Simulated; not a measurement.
What does this script print? It uses the DFT code, driven from Python.

The script reads `ch7fosi2.xyz`:
```text
12

C     0.77150    1.83050    0.98990
Si    0.21020    0.70990   -0.36270
F     1.45690    0.43520   -1.30580
O    -0.26130   -0.72890    0.20080
Si   -0.83770   -2.19490   -0.42730
H     1.09340    2.83360    0.56200
H    -0.09040    2.11220    1.64260
H     1.55870    1.46300    1.58590
H    -0.83980    1.35160   -1.15280
H     0.28000   -2.86300   -1.08620
H    -1.32090   -3.04900    0.72270
H    -1.94360   -1.95540   -1.33510
```

Script `run_ip.py`:
```python
import dft as az

BASIS_SET = "def2-SVPD"
XC = "hf"


def total_energy(molecule, charge=0, unpaired=0):
    calc = (
        molecule.calculation()
        .basis(gaussian=BASIS_SET)
        .functional(XC)
    )
    if charge:
        calc = calc.charge(charge)
    if unpaired:
        calc = calc.spin("collinear", total=unpaired)
    return calc.run(threads=1).report["free_energy_ev"]


def main() -> None:
    mol = az.Crystal.molecule_from_extxyz("ch7fosi2.xyz")

    parent = total_energy(mol, 0, 0)
    cation = total_energy(mol, 1, 1)
    print(f"E(N)   = {parent:.5f} eV")
    print(f"E(N-1) = {cation:.5f} eV  (1 unpaired)")
    print(f"vertical ionisation energy {cation - parent:.3f} eV")
    anion = total_energy(mol, -1, 1)
    print(f"E(N+1) = {anion:.5f} eV  (1 unpaired)")
    print(f"vertical electron affinity {parent - anion:.3f} eV" + ("" if anion < parent else " (unbound in this basis)"))
    print(f"fundamental gap IP - EA = {cation + anion - 2 * parent:.3f} eV")


if __name__ == "__main__":
    main()
```

```console
$ python run_ip.py
E(N)   = -21604.14431 eV
E(N-1) = -21593.34692 eV  (1 unpaired)
vertical ionisation energy 10.797 eV
E(N+1) = -21601.83657 eV  (1 unpaired)
vertical electron affinity -2.308 eV (unbound in this basis)
fundamental gap IP - EA = 13.105 eV
```

At this unrelaxed geometry removing an electron costs 10.80 eV and an added one is unbound in this basis (by 2.31 eV).

Caveats:
- Total energies depend on the basis set; only differences at equal settings carry meaning.
- The geometry is a force-field or estimated start, not a minimum of this method, and the basis set is short of its limit. All parts are taken at fixed geometry, without zero-point energy. At an unrelaxed start these energies can be a whole eV from those at the minimum, and a small affinity can change sign.
- Hartree-Fock leaves correlation out, so bond, atomisation and ionisation energies come out well too low.
- A negative electron affinity means that the anion is unbound here; its size hangs on the basis and tends to about zero as the basis grows, and so does its part in any gap built on it.
- The whole script took 96 s on 1 thread of Arm Neoverse V2, on a shared host, peak memory 0.83 GiB.
